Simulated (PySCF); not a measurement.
# [SnH3]− (SMILES [H][Sn-]([H])[H]): r2SCAN/SBKJC (core potential)

Aim: the vertical singlet–triplet gap of [SnH3]− at r2SCAN/SBKJC (core potential), from 2 runs. Input form: a Python script.

Program for the calculation: PySCF 2.14.0.

### Step 1. Starting point

The species is [SnH3]− (4 atoms), meant as a singlet with charge -1. As SMILES, `[H][Sn-]([H])[H]`. The shape comes from GFN2-xTB, which is rough for such elements, and wasn't checked as a minimum.

Bond lengths: Sn1–H2 1.948 Å, Sn1–H3 1.948 Å, Sn1–H4 1.949 Å. Angles: H2–Sn1–H3 93.3°, H2–Sn1–H4 93.4°, H3–Sn1–H4 93.5°.

### Step 2. The energy at r2SCAN/SBKJC (core potential)

Contents of geometry.xyz:

```xyz
4

Sn    -0.006380     0.005730     0.791670
H      1.637790    -0.033600    -0.251650
H     -0.786860     1.432510    -0.280410
H     -0.844540    -1.404640    -0.259610
```

Contents of input.py:

```python
from pyscf import gto, dft

molecule = gto.Mole()
molecule.atom = 'geometry.xyz'
molecule.ecp = {'Sn': 'sbkjc'}
molecule.max_memory = 1860
molecule.verbose = 4
molecule.charge = -1
molecule.basis = 'sbkjc'
molecule.build()

mf = dft.RKS(molecule)
mf.xc = 'r2scan'
mf.grids.level = 5
mf.conv_tol = 1e-10
mf.kernel()
if not mf.converged:
    mf = mf.newton().run(mf.mo_coeff, mf.mo_occ)

energy = mf.e_tot
print(f'total energy: {energy:.8f} hartree')
```

The run is started by

```
$ OMP_NUM_THREADS=1 python input.py
```

Log:

```text
PySCF version 2.14.0

[INPUT] num. atoms = 4
[INPUT] num. electrons = 8
[INPUT] charge = -1
[INPUT] spin (= nelec alpha-beta = 2S) = 0
[INPUT] symmetry False subgroup None
[INPUT] Mole.unit = angstrom
[INPUT] Symbol           X                Y                Z      unit          X                Y                Z       unit  Magmom
[INPUT]  1 Sn    -0.006380000000   0.005730000000   0.791670000000 AA   -0.012056452675   0.010828130694   1.496039481034 Bohr   0.0
[INPUT]  2 H      1.637790000000  -0.033600000000  -0.251650000000 AA    3.094974549551  -0.063494797785  -0.475549579247 Bohr   0.0
[INPUT]  3 H     -0.786860000000   1.432510000000  -0.280410000000 AA   -1.486949898375   2.707051570701  -0.529898102589 Bohr   0.0
[INPUT]  4 H     -0.844540000000  -1.404640000000  -0.259610000000 AA   -1.595949301240  -2.654384903609  -0.490591799198 Bohr   0.0

[... 57 lines left out ...]
converged SCF energy = -5.17925409629112
total energy: -5.17925410 hartree
```

It took 3.6 s on 1 thread of AMD EPYC 7R43 (Zen 3), shared host; peak memory 0.16 GiB.

### Step 3. The triplet, same level

Contents of calc.py:

```python
from pyscf import gto, dft

molecule = gto.Mole()
molecule.atom = 'Sn -0.006380 0.005730 0.791670; H 1.637790 -0.033600 -0.251650; H -0.786860 1.432510 -0.280410; H -0.844540 -1.404640 -0.259610'
molecule.ecp = {'Sn': 'sbkjc'}
molecule.verbose = 3
molecule.basis = 'sbkjc'
molecule.spin = 2
molecule.max_memory = 1860
molecule.charge = -1
molecule.build()

calc0 = dft.UKS(molecule, xc='r2scan')
calc0.conv_tol = 1e-10
calc0.grids.level = 5
calc0.kernel()
if not calc0.converged:
    calc0 = calc0.newton().run(calc0.mo_coeff, calc0.mo_occ)

energy = calc0.e_tot
print('E(%s) = %.9f' % ('R2SCAN', energy))
```

The run is started by

```
$ OMP_NUM_THREADS=1 python calc.py
```

Log:

```text
WARN: HOMO 0.0132280326623363 >= LUMO -0.176629517739577

WARN: HOMO 0.170857993889562 >= LUMO 0.0547245037756431

WARN: HOMO 0.152157971046864 >= LUMO 0.0445818578645723

WARN: HOMO 0.144474042888975 >= LUMO 0.0360573661642205

WARN: HOMO 0.142534637161984 >= LUMO 0.0348794939001419

WARN: HOMO 0.142700325782486 >= LUMO 0.0362026895174067

WARN: HOMO 0.142369230743499 >= LUMO 0.0360597103213537

WARN: HOMO 0.142392903094199 >= LUMO 0.0361442546953258

WARN: HOMO 0.142414997727631 >= LUMO 0.0362501827754069

WARN: HOMO 0.142394281223182 >= LUMO 0.0362871957820466

WARN: HOMO 0.142316737696579 >= LUMO 0.0363084050378643

WARN: HOMO 0.142133700249837 >= LUMO 0.0364252555641663

WARN: HOMO 0.142301794049262 >= LUMO 0.0363259095338329

WARN: HOMO 0.14205007554051 >= LUMO 0.0364506191412914

WARN: HOMO 0.142320646193988 >= LUMO 0.0363791158382287

WARN: HOMO 0.142222398549662 >= LUMO 0.036419915044872

WARN: HOMO 0.142226490647261 >= LUMO 0.0364141036375221

WARN: HOMO 0.142238213737853 >= LUMO 0.0364118358063698

WARN: HOMO 0.142237054795786 >= LUMO 0.0364112533611454

WARN: HOMO 0.142236750980996 >= LUMO 0.0364111712658559

WARN: HOMO 0.142236781959638 >= LUMO 0.036411004161697

converged SCF energy = -5.03411226142246  <S^2> = 2.0077196  2S+1 = 3.005142
E(R2SCAN) = -5.034112261
```

Run time: 11 s. Hardware: 1 thread of AMD EPYC 7R43 (Zen 3), shared host; peak memory 0.17 GiB.

### Step 4. Outcome

Level: r2SCAN/SBKJC (core potential).

| quantity | value |
| --- | --- |
| singlet: total energy | -5.17925 Eh |
| singlet: HOMO energy | 0.32 eV |
| singlet: LUMO energy | 5.20 eV |
| singlet: HOMO–LUMO gap (to an unbound level, set by the basis) | 4.88 eV |
| triplet: total energy | -5.03411 Eh |
| triplet: HOMO energy (highest over α and β) | 3.87 eV |
| triplet: ⟨S²⟩ | 2.008 |
| vertical energy of the triplet above the singlet | 3.950 eV |

**Reading.** At this shape the triplet lies 3.95 eV (91 kcal/mol) above the singlet. For an anion a state so high probably lies above electron detachment. Mulliken charges (singlet) run from -0.41 on Sn1 to -0.20 on H2; they depend strongly on the basis. The HOMO (singlet) lies at positive energy, 0.32 eV, as semi-local functionals often give for anions; only total energies tell whether the electron is bound. 
